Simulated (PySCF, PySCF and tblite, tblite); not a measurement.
# C7H10FN: a path driven as ring inversion, and NMR exchange, part 2 of 3

PySCF and tblite. Atoms count from 0. The steps go on from the part before.

## Step 13: Shieldings, start: PBE0/pcSseg-1

What the job is given:

```
{"job": {"kind": "nmr", "xc": "PBE0", "basis": "pcSseg-1", "pop": false}, "charge": 0, "multiplicity": 1}
N     -2.833944     0.497983    -1.170733
C     -2.100883     0.206967    -0.343378
C     -1.167535    -0.147807     0.698440
C     -0.233715     1.032790     1.009807
C      0.664174     1.339889    -0.184525
C      1.495431     0.112018    -0.543237
C      0.587244    -1.066365    -0.887858
C     -0.360965    -1.382585     0.262582
F      0.361564    -1.830697     1.352722
H     -1.744919    -0.407791     1.594892
H     -0.831136     1.907660     1.274232
H      0.380511     0.762529     1.871367
H      1.321498     2.175975     0.059708
H      0.049433     1.631592    -1.039825
H      2.144461     0.330633    -1.392313
H      2.126935    -0.160238     0.305263
H      1.186151    -1.952950    -1.104193
H     -0.016733    -0.833387    -1.767246
H     -1.037376    -2.206965    -0.003164
```

The log of the run:

```text
coarse grid: 15952 points
cycle   1  E = -426.6740366184  dE =  1.212e+00  |g| = 6.428e-01  |ddm| = 3.880e+00
cycle   2  E = -426.5074955002  dE =  1.665e-01  |g| = 1.129e+00  |ddm| = 1.437e+00
cycle   3  E = -426.7519216743  dE = -2.444e-01  |g| = 2.099e-01  |ddm| = 9.618e-01
cycle   4  E = -426.7607414473  dE = -8.820e-03  |g| = 6.563e-02  |ddm| = 1.748e-01
cycle   5  E = -426.7615645932  dE = -8.231e-04  |g| = 1.481e-02  |ddm| = 5.445e-02
cycle   6  E = -426.7616029386  dE = -3.835e-05  |g| = 5.122e-03  |ddm| = 1.700e-02
cycle   7  E = -426.7616081008  dE = -5.162e-06  |g| = 7.053e-04  |ddm| = 4.954e-03
final grid: 154776 points
cycle   8  E = -426.8230622634  dE = -6.027e-05  |g| = 9.636e-03  |ddm| = 3.755e-02
cycle   9  E = -426.8230481931  dE =  1.407e-05  |g| = 1.291e-02  |ddm| = 1.937e-02
cycle  10  E = -426.8230842452  dE = -3.605e-05  |g| = 1.091e-03  |ddm| = 1.093e-02
cycle  11  E = -426.8230844139  dE = -1.688e-07  |g| = 4.333e-04  |ddm| = 1.191e-03
cycle  12  E = -426.8230844402  dE = -2.629e-08  |g| = 1.837e-04  |ddm| = 3.770e-04
cycle  13  E = -426.8230844463  dE = -6.076e-09  |g| = 7.956e-05  |ddm| = 1.592e-04
cycle  14  E = -426.8230844476  dE = -1.279e-09  |g| = 7.412e-06  |ddm| = 6.436e-05
cycle  15  E = -426.8230844476  dE = -1.114e-11  |g| = 1.816e-06  |ddm| = 9.592e-06
converged SCF energy = -426.8230844476

GIAO shielding tensors (ppm)
atom      isotropic    diamagn.    paramagn.     s11        s22        s33       span
  0 N      -37.367     340.196    -377.563   -203.735   -199.852    291.486    495.221
  1 C       62.457     261.629    -199.172    -55.429    -50.396    293.194    348.623
  2 C      154.599     250.190     -95.591    142.468    152.323    169.005     26.537
  3 C      158.954     246.095     -87.141    154.049    155.721    167.093     13.044
  4 C      161.527     247.345     -85.818    156.322    163.029    165.230      8.908
  5 C      163.401     246.931     -83.530    155.063    160.780    174.360     19.297
  6 C      155.231     248.710     -93.479    148.301    156.701    160.692     12.391
  7 C       95.853     241.321    -145.468     61.366     77.801    148.390     87.024
  8 F      385.704     474.898     -89.194    324.229    406.018    426.864    102.635
  9 H       28.727      28.935      -0.209     24.663     26.729     34.788     10.125
 10 H       29.873      29.564       0.308     25.066     27.640     36.912     11.847
 11 H       29.718      30.284      -0.566     26.400     27.587     35.167      8.768
 12 H       30.047      29.415       0.633     24.961     27.669     37.513     12.552
 13 H       29.846      31.019      -1.173     26.442     28.392     34.706      8.264
 14 H       30.088      29.448       0.640     24.894     27.683     37.685     12.791
 15 H       29.965      30.212      -0.248     26.451     28.079     35.365      8.915
 16 H       29.640      29.257       0.383     25.150     27.285     36.485     11.335
 17 H       29.783      31.071      -1.288     26.575     28.159     34.615      8.040
 18 H       26.631      29.379      -2.748     23.213     26.508     30.172      6.959
```

It took 33 s on 1 thread of Arm Neoverse V1, shared host; peak memory 0.93 GiB.

This run: HOMO -8.95 eV, LUMO 0.70 eV; dipole 2.45 D.

## Step 14: Shieldings, saddle of leg 1: PBE0/pcSseg-1

What the job is given:

```
{"job": {"kind": "nmr", "xc": "PBE0", "basis": "pcSseg-1", "pop": false}, "charge": 0, "multiplicity": 1}
N     -3.573097     0.031002     0.347471
C     -2.450872    -0.070555     0.539117
C     -1.024201    -0.180235     0.741970
C     -0.404330     1.238368     0.624140
C      0.856934     1.344559    -0.237198
C      1.639020     0.038981    -0.245160
C      0.787495    -1.010662    -0.944708
C     -0.485112    -1.318513    -0.161709
F     -0.226441    -2.397371     0.672820
H     -0.874940    -0.537076     1.768316
H     -1.159982     1.921503     0.229344
H     -0.172036     1.573930     1.636314
H      1.473711     2.160058     0.143051
H      0.586509     1.590343    -1.266751
H      2.579803     0.167782    -0.781596
H      1.868671    -0.278551     0.773433
H      1.333932    -1.948523    -1.058908
H      0.517787    -0.652199    -1.939839
H     -1.272853    -1.672840    -0.840106
```

The log of the run:

```text
coarse grid: 15952 points
cycle   1  E = -426.6504096603  dE =  1.197e+00  |g| = 6.596e-01  |ddm| = 3.887e+00
cycle   2  E = -426.4681037119  dE =  1.823e-01  |g| = 1.174e+00  |ddm| = 1.439e+00
cycle   3  E = -426.7327777654  dE = -2.647e-01  |g| = 2.092e-01  |ddm| = 9.753e-01
cycle   4  E = -426.7415275087  dE = -8.750e-03  |g| = 6.575e-02  |ddm| = 1.744e-01
cycle   5  E = -426.7423402246  dE = -8.127e-04  |g| = 1.594e-02  |ddm| = 5.646e-02
cycle   6  E = -426.7423872306  dE = -4.701e-05  |g| = 4.775e-03  |ddm| = 1.583e-02
cycle   7  E = -426.7423918365  dE = -4.606e-06  |g| = 8.887e-04  |ddm| = 4.769e-03
final grid: 154776 points
cycle   8  E = -426.8041522624  dE = -5.393e-05  |g| = 9.165e-03  |ddm| = 3.644e-02
cycle   9  E = -426.8041396158  dE =  1.265e-05  |g| = 1.210e-02  |ddm| = 1.758e-02
cycle  10  E = -426.8041727473  dE = -3.313e-05  |g| = 1.173e-03  |ddm| = 1.001e-02
cycle  11  E = -426.8041729496  dE = -2.023e-07  |g| = 4.148e-04  |ddm| = 1.162e-03
cycle  12  E = -426.8041729719  dE = -2.228e-08  |g| = 2.036e-04  |ddm| = 3.700e-04
cycle  13  E = -426.8041729799  dE = -7.985e-09  |g| = 7.198e-05  |ddm| = 1.681e-04
cycle  14  E = -426.8041729809  dE = -1.026e-09  |g| = 9.025e-06  |ddm| = 6.312e-05
cycle  15  E = -426.8041729809  dE = -1.910e-11  |g| = 1.817e-06  |ddm| = 1.045e-05
converged SCF energy = -426.8041729809

GIAO shielding tensors (ppm)
atom      isotropic    diamagn.    paramagn.     s11        s22        s33       span
  0 N      -29.378     339.702    -369.080   -194.361   -173.012    279.239    473.600
  1 C       57.992     259.637    -201.645    -68.710    -53.701    296.387    365.097
  2 C      160.085     245.591     -85.507    144.936    161.078    174.240     29.304
  3 C      161.113     244.121     -83.008    142.471    167.327    173.540     31.070
  4 C      161.626     246.513     -84.887    152.538    163.412    168.929     16.391
  5 C      166.039     247.638     -81.598    161.543    166.283    170.292      8.749
  6 C      150.186     247.610     -97.425    138.380    148.866    163.311     24.931
  7 C       91.813     240.539    -148.726     63.260     77.952    134.227     70.967
  8 F      342.561     473.389    -130.828    234.925    365.099    427.658    192.733
  9 H       28.881      28.705       0.175     26.285     26.875     33.482      7.198
 10 H       29.721      29.806      -0.085     24.233     29.428     35.500     11.267
 11 H       29.376      29.302       0.074     23.876     28.682     35.569     11.693
 12 H       29.827      29.238       0.588     24.732     27.707     37.040     12.308
 13 H       30.505      30.500       0.005     26.264     28.640     36.611     10.347
 14 H       30.138      29.244       0.894     24.820     27.730     37.864     13.044
 15 H       30.446      30.529      -0.083     27.178     28.186     35.972      8.794
 16 H       29.434      29.087       0.347     25.183     27.661     35.457     10.274
 17 H       30.190      30.477      -0.287     26.571     28.349     35.650      9.079
 18 H       26.478      29.627      -3.149     24.780     25.491     29.163      4.383
```

Run time: 32 s. Hardware: 1 thread of Arm Neoverse V1, shared host; peak memory 1.1 GiB.

Key values: HOMO -9.05 eV, LUMO 0.54 eV; dipole 4.40 D.

## Step 15: Shieldings, end: PBE0/pcSseg-1

What the job is given:

```
{"job": {"kind": "nmr", "xc": "PBE0", "basis": "pcSseg-1", "pop": false}, "charge": 0, "multiplicity": 1}
N     -3.572919     0.312323     0.944277
C     -2.442684     0.159677     0.876362
C     -1.011413    -0.003796     0.760539
C     -0.381980     1.305037     0.259628
C      1.124903     1.146340     0.085793
C      1.431965     0.010885    -0.886190
C      0.827056    -1.295293    -0.382357
C     -0.679675    -1.153126    -0.203606
F     -1.182945    -2.333300     0.308007
H     -0.615210    -0.259190     1.751150
H     -0.836035     1.575098    -0.697104
H     -0.600220     2.103836     0.971012
H      1.585750     0.933593     1.053137
H      1.546836     2.080788    -0.287322
H      1.017951     0.249749    -1.868552
H      2.510891    -0.106027    -0.996515
H      1.266515    -1.565479     0.580872
H      1.025314    -2.109279    -1.081594
H     -1.183203    -1.001628    -1.167970
```

The log of the run:

```text
coarse grid: 15952 points
cycle   1  E = -426.6727893448  dE =  1.209e+00  |g| = 6.433e-01  |ddm| = 3.918e+00
cycle   2  E = -426.5049587310  dE =  1.678e-01  |g| = 1.135e+00  |ddm| = 1.455e+00
cycle   3  E = -426.7510253236  dE = -2.461e-01  |g| = 2.116e-01  |ddm| = 9.869e-01
cycle   4  E = -426.7600674629  dE = -9.042e-03  |g| = 6.279e-02  |ddm| = 1.789e-01
cycle   5  E = -426.7607994481  dE = -7.320e-04  |g| = 1.569e-02  |ddm| = 5.676e-02
cycle   6  E = -426.7608448429  dE = -4.539e-05  |g| = 4.750e-03  |ddm| = 1.549e-02
cycle   7  E = -426.7608494141  dE = -4.571e-06  |g| = 9.459e-04  |ddm| = 4.844e-03
final grid: 154776 points
cycle   8  E = -426.8217868186  dE = -6.850e-05  |g| = 9.653e-03  |ddm| = 4.407e-02
cycle   9  E = -426.8217723817  dE =  1.444e-05  |g| = 1.292e-02  |ddm| = 1.866e-02
cycle  10  E = -426.8218092360  dE = -3.685e-05  |g| = 1.484e-03  |ddm| = 1.068e-02
cycle  11  E = -426.8218095577  dE = -3.216e-07  |g| = 5.904e-04  |ddm| = 1.605e-03
cycle  12  E = -426.8218096135  dE = -5.581e-08  |g| = 2.520e-04  |ddm| = 5.278e-04
cycle  13  E = -426.8218096258  dE = -1.237e-08  |g| = 7.190e-05  |ddm| = 2.092e-04
cycle  14  E = -426.8218096268  dE = -1.005e-09  |g| = 9.209e-06  |ddm| = 6.541e-05
cycle  15  E = -426.8218096269  dE = -1.830e-11  |g| = 1.712e-06  |ddm| = 1.110e-05
converged SCF energy = -426.8218096269

GIAO shielding tensors (ppm)
atom      isotropic    diamagn.    paramagn.     s11        s22        s33       span
  0 N      -32.570     340.062    -372.633   -199.971   -191.641    293.901    493.872
  1 C       61.517     258.454    -196.937    -57.364    -52.471    294.385    351.750
  2 C      151.294     248.245     -96.951    146.337    149.727    157.817     11.479
  3 C      153.550     247.258     -93.708    141.497    150.606    168.548     27.051
  4 C      158.633     246.801     -88.168    155.049    158.883    161.968      6.919
  5 C      159.686     247.875     -88.189    154.015    155.115    169.928     15.912
  6 C      150.443     247.048     -96.605    140.060    151.789    159.480     19.420
  7 C       90.640     243.153    -152.513     58.726     75.515    137.679     78.952
  8 F      366.729     471.225    -104.496    348.778    366.302    385.108     36.330
  9 H       29.467      29.600      -0.133     25.963     29.340     33.100      7.137
 10 H       30.268      30.815      -0.547     26.536     29.191     35.077      8.541
 11 H       29.543      29.657      -0.114     24.307     28.474     35.848     11.540
 12 H       30.619      30.350       0.269     26.862     28.437     36.558      9.695
 13 H       29.985      29.236       0.749     24.983     27.717     37.255     12.272
 14 H       30.492      30.467       0.025     26.890     28.333     36.252      9.363
 15 H       29.883      28.991       0.892     24.615     27.568     37.466     12.850
 16 H       30.306      30.212       0.094     27.241     28.577     35.101      7.860
 17 H       29.429      29.141       0.289     24.890     27.736     35.663     10.773
 18 H       27.116      30.303      -3.187     24.763     28.131     28.455      3.692
```

It took 33 s on 1 thread of Arm Neoverse V1, shared host; peak memory 0.93 GiB.

In short: HOMO -9.03 eV, LUMO 0.83 eV; dipole 5.35 D.

## Step 16: Single-point energy, minimum 1: PBE0/pcSseg-1

What the job is given:

```
{"job": {"kind": "sp", "xc": "PBE0", "basis": "pcSseg-1", "pop": false}, "charge": 0, "multiplicity": 1}
N     -3.503972    -0.206067     1.160517
C     -2.373375    -0.181251     0.995252
C     -0.951469    -0.137688     0.751108
C     -0.555066     1.218348     0.152675
C      0.970044     1.338690     0.056086
C      1.628575    -0.017923    -0.228158
C      0.689161    -0.914657    -1.027949
C     -0.533860    -1.286157    -0.190015
F     -0.229174    -2.390108     0.585645
H     -0.439319    -0.279640     1.710349
H     -1.010019     1.307339    -0.836069
H     -0.957354     2.022456     0.771059
H      1.368985     1.743599     0.987469
H      1.213977     2.045938    -0.737996
H      2.560563     0.127984    -0.774696
H      1.874830    -0.523444     0.707555
H      1.193397    -1.839175    -1.313451
H      0.368061    -0.408153    -1.938645
H     -1.369867    -1.598960    -0.829427
```

The log of the run:

```text
coarse grid: 15952 points
cycle   1  E = -426.6607400268  dE =  1.203e+00  |g| = 6.496e-01  |ddm| = 3.941e+00
cycle   2  E = -426.4880507782  dE =  1.727e-01  |g| = 1.149e+00  |ddm| = 1.442e+00
cycle   3  E = -426.7405624123  dE = -2.525e-01  |g| = 2.090e-01  |ddm| = 9.821e-01
cycle   4  E = -426.7492866853  dE = -8.724e-03  |g| = 6.569e-02  |ddm| = 1.781e-01
cycle   5  E = -426.7501020679  dE = -8.154e-04  |g| = 1.537e-02  |ddm| = 5.937e-02
cycle   6  E = -426.7501451379  dE = -4.307e-05  |g| = 4.824e-03  |ddm| = 1.521e-02
cycle   7  E = -426.7501498088  dE = -4.671e-06  |g| = 9.326e-04  |ddm| = 4.844e-03
final grid: 154776 points
cycle   8  E = -426.8127703114  dE = -6.738e-05  |g| = 1.001e-02  |ddm| = 4.154e-02
cycle   9  E = -426.8127548719  dE =  1.544e-05  |g| = 1.332e-02  |ddm| = 1.912e-02
cycle  10  E = -426.8127945436  dE = -3.967e-05  |g| = 1.373e-03  |ddm| = 1.098e-02
cycle  11  E = -426.8127948134  dE = -2.698e-07  |g| = 5.994e-04  |ddm| = 1.490e-03
cycle  12  E = -426.8127948724  dE = -5.898e-08  |g| = 2.369e-04  |ddm| = 5.206e-04
cycle  13  E = -426.8127948833  dE = -1.086e-08  |g| = 7.389e-05  |ddm| = 1.946e-04
cycle  14  E = -426.8127948843  dE = -1.040e-09  |g| = 9.454e-06  |ddm| = 6.759e-05
cycle  15  E = -426.8127948843  dE = -2.069e-11  |g| = 1.588e-06  |ddm| = 1.140e-05
converged SCF energy = -426.8127948843
```

Wall time 18 s (1 thread of Arm Neoverse V1, shared host); peak memory 0.77 GiB.

Key values: HOMO -9.04 eV, LUMO 0.72 eV; dipole 4.77 D.

**Single-point energy, saddle of leg 2: PBE0/pcSseg-1**

What the job is given:

```
{"job": {"kind": "sp", "xc": "PBE0", "basis": "pcSseg-1", "pop": false}, "charge": 0, "multiplicity": 1}
N     -3.616802    -0.134330     0.493280
C     -2.481606    -0.115837     0.625341
C     -1.044455    -0.088170     0.753537
C     -0.497433     1.232270     0.191514
C      1.027658     1.232520     0.242514
C      1.635419     0.019808    -0.487860
C      0.567899    -0.930094    -1.031133
C     -0.421574    -1.320885     0.058653
F      0.238253    -2.074644     1.013077
H     -0.798128    -0.153549     1.820598
H     -0.846305     1.368887    -0.833795
H     -0.888242     2.061706     0.784300
H      1.339074     1.223681     1.288783
H      1.393077     2.161334    -0.197049
H      2.262426     0.349233    -1.316949
H      2.270712    -0.539876     0.199819
H      1.044645    -1.836986    -1.407131
H      0.017536    -0.474026    -1.854438
H     -1.202156    -1.981043    -0.343061
```

The log of the run:

```text
coarse grid: 15952 points
cycle   1  E = -426.6605915527  dE =  1.200e+00  |g| = 6.497e-01  |ddm| = 3.940e+00
cycle   2  E = -426.4862655629  dE =  1.743e-01  |g| = 1.152e+00  |ddm| = 1.465e+00
cycle   3  E = -426.7404574815  dE = -2.542e-01  |g| = 2.072e-01  |ddm| = 9.936e-01
cycle   4  E = -426.7490033866  dE = -8.546e-03  |g| = 6.647e-02  |ddm| = 1.748e-01
cycle   5  E = -426.7498434407  dE = -8.401e-04  |g| = 1.528e-02  |ddm| = 5.874e-02
cycle   6  E = -426.7498856816  dE = -4.224e-05  |g| = 4.836e-03  |ddm| = 1.576e-02
cycle   7  E = -426.7498903377  dE = -4.656e-06  |g| = 8.827e-04  |ddm| = 4.720e-03
final grid: 154776 points
cycle   8  E = -426.8117514163  dE = -5.385e-05  |g| = 9.893e-03  |ddm| = 3.849e-02
cycle   9  E = -426.8117357200  dE =  1.570e-05  |g| = 1.325e-02  |ddm| = 1.902e-02
cycle  10  E = -426.8117750832  dE = -3.936e-05  |g| = 1.264e-03  |ddm| = 1.091e-02
cycle  11  E = -426.8117753025  dE = -2.193e-07  |g| = 5.734e-04  |ddm| = 1.351e-03
cycle  12  E = -426.8117753579  dE = -5.545e-08  |g| = 2.164e-04  |ddm| = 4.845e-04
cycle  13  E = -426.8117753670  dE = -9.039e-09  |g| = 6.565e-05  |ddm| = 1.741e-04
cycle  14  E = -426.8117753678  dE = -8.205e-10  |g| = 8.858e-06  |ddm| = 6.351e-05
converged SCF energy = -426.8117753678
```

It took 16 s on 1 thread of Arm Neoverse V1, shared host; peak memory 0.71 GiB.

Key values: HOMO -9.05 eV, LUMO 0.68 eV; dipole 3.98 D.

## Step 17: Single-point energy, minimum 2: PBE0/pcSseg-1

What the job is given:

```
{"job": {"kind": "sp", "xc": "PBE0", "basis": "pcSseg-1", "pop": false}, "charge": 0, "multiplicity": 1}
N     -3.519534    -0.152818    -0.222025
C     -2.465893    -0.117879     0.219736
C     -1.121428    -0.063717     0.739111
C     -0.450556     1.257896     0.318424
C      1.063572     1.095048     0.377521
C      1.542341     0.117044    -0.701543
C      0.498959    -0.973162    -0.985984
C     -0.325928    -1.294135     0.252332
F      0.507456    -1.717285     1.271297
H     -1.174858    -0.121875     1.832969
H     -0.753418     1.523678    -0.697002
H     -0.780604     2.057231     0.983653
H      1.339290     0.720355     1.365028
H      1.548500     2.062421     0.242298
H      1.747765     0.653766    -1.628927
H      2.473558    -0.345364    -0.373408
H      0.993932    -1.880648    -1.333904
H     -0.197616    -0.652838    -1.762629
H     -1.004681    -2.137247     0.064523
```

The log of the run:

```text
coarse grid: 15952 points
cycle   1  E = -426.6630674806  dE =  1.204e+00  |g| = 6.475e-01  |ddm| = 3.926e+00
cycle   2  E = -426.4891393584  dE =  1.739e-01  |g| = 1.148e+00  |ddm| = 1.440e+00
cycle   3  E = -426.7424786717  dE = -2.533e-01  |g| = 2.063e-01  |ddm| = 9.785e-01
cycle   4  E = -426.7509409271  dE = -8.462e-03  |g| = 6.669e-02  |ddm| = 1.734e-01
cycle   5  E = -426.7517914141  dE = -8.505e-04  |g| = 1.505e-02  |ddm| = 5.794e-02
cycle   6  E = -426.7518319079  dE = -4.049e-05  |g| = 4.897e-03  |ddm| = 1.582e-02
cycle   7  E = -426.7518366273  dE = -4.719e-06  |g| = 8.347e-04  |ddm| = 4.684e-03
final grid: 154776 points
cycle   8  E = -426.8137834256  dE = -6.543e-05  |g| = 9.979e-03  |ddm| = 4.309e-02
cycle   9  E = -426.8137685343  dE =  1.489e-05  |g| = 1.326e-02  |ddm| = 1.946e-02
cycle  10  E = -426.8138073613  dE = -3.883e-05  |g| = 1.173e-03  |ddm| = 1.080e-02
cycle  11  E = -426.8138075613  dE = -2.000e-07  |g| = 4.725e-04  |ddm| = 1.237e-03
cycle  12  E = -426.8138075929  dE = -3.168e-08  |g| = 2.095e-04  |ddm| = 4.210e-04
cycle  13  E = -426.8138076012  dE = -8.256e-09  |g| = 8.082e-05  |ddm| = 1.771e-04
cycle  14  E = -426.8138076025  dE = -1.297e-09  |g| = 9.033e-06  |ddm| = 6.892e-05
cycle  15  E = -426.8138076025  dE = -2.058e-11  |g| = 1.845e-06  |ddm| = 1.095e-05
converged SCF energy = -426.8138076025
```

It took 18 s on 1 thread of Arm Neoverse V1, shared host; peak memory 0.71 GiB.

This run: HOMO -9.00 eV, LUMO 0.66 eV; dipole 3.27 D.

**Single-point energy, minimum 4: PBE0/pcSseg-1**

What the job is given:

```
{"job": {"kind": "sp", "xc": "PBE0", "basis": "pcSseg-1", "pop": false}, "charge": 0, "multiplicity": 1}
N     -2.563102     0.978211    -1.322081
C     -1.947617     0.556487    -0.456073
C     -1.169032     0.024761     0.636940
C     -0.050015     0.999836     1.025616
C      0.880647     1.268675    -0.163004
C      0.999327     0.040948    -1.075704
C      0.838955    -1.247202    -0.275430
C     -0.588325    -1.354135     0.259826
F     -0.590492    -2.149877     1.391631
H     -1.849068    -0.120864     1.485518
H     -0.482862     1.935730     1.382594
H      0.505438     0.553920     1.852577
H      1.864404     1.547341     0.218126
H      0.502691     2.109766    -0.746076
H      0.226746     0.073861    -1.847228
H      1.966353     0.045488    -1.578969
H      1.528907    -1.250165     0.570744
H      1.064589    -2.117523    -0.892650
H     -1.250035    -1.859587    -0.455917
```

The log of the run:

```text
coarse grid: 15952 points
cycle   1  E = -426.6633826913  dE =  1.206e+00  |g| = 6.435e-01  |ddm| = 3.907e+00
cycle   2  E = -426.4981555004  dE =  1.652e-01  |g| = 1.128e+00  |ddm| = 1.424e+00
cycle   3  E = -426.7407509276  dE = -2.426e-01  |g| = 2.127e-01  |ddm| = 9.533e-01
cycle   4  E = -426.7498315544  dE = -9.081e-03  |g| = 6.377e-02  |ddm| = 1.775e-01
cycle   5  E = -426.7506009847  dE = -7.694e-04  |g| = 1.475e-02  |ddm| = 5.252e-02
cycle   6  E = -426.7506401725  dE = -3.919e-05  |g| = 5.084e-03  |ddm| = 1.654e-02
cycle   7  E = -426.7506453359  dE = -5.163e-06  |g| = 7.643e-04  |ddm| = 5.099e-03
final grid: 154776 points
cycle   8  E = -426.8131692943  dE = -7.297e-05  |g| = 9.318e-03  |ddm| = 4.514e-02
cycle   9  E = -426.8131556550  dE =  1.364e-05  |g| = 1.249e-02  |ddm| = 1.868e-02
cycle  10  E = -426.8131901592  dE = -3.450e-05  |g| = 1.432e-03  |ddm| = 1.094e-02
cycle  11  E = -426.8131904116  dE = -2.525e-07  |g| = 7.336e-04  |ddm| = 1.563e-03
cycle  12  E = -426.8131905113  dE = -9.964e-08  |g| = 2.320e-04  |ddm| = 5.762e-04
cycle  13  E = -426.8131905214  dE = -1.010e-08  |g| = 6.460e-05  |ddm| = 1.845e-04
cycle  14  E = -426.8131905222  dE = -7.723e-10  |g| = 7.676e-06  |ddm| = 6.051e-05
converged SCF energy = -426.8131905222
```

It took 17 s on 1 thread of Arm Neoverse V1, shared host; peak memory 0.71 GiB.

Key values: HOMO -8.94 eV, LUMO 0.59 eV; dipole 2.99 D.

[end of part 2 of 3]
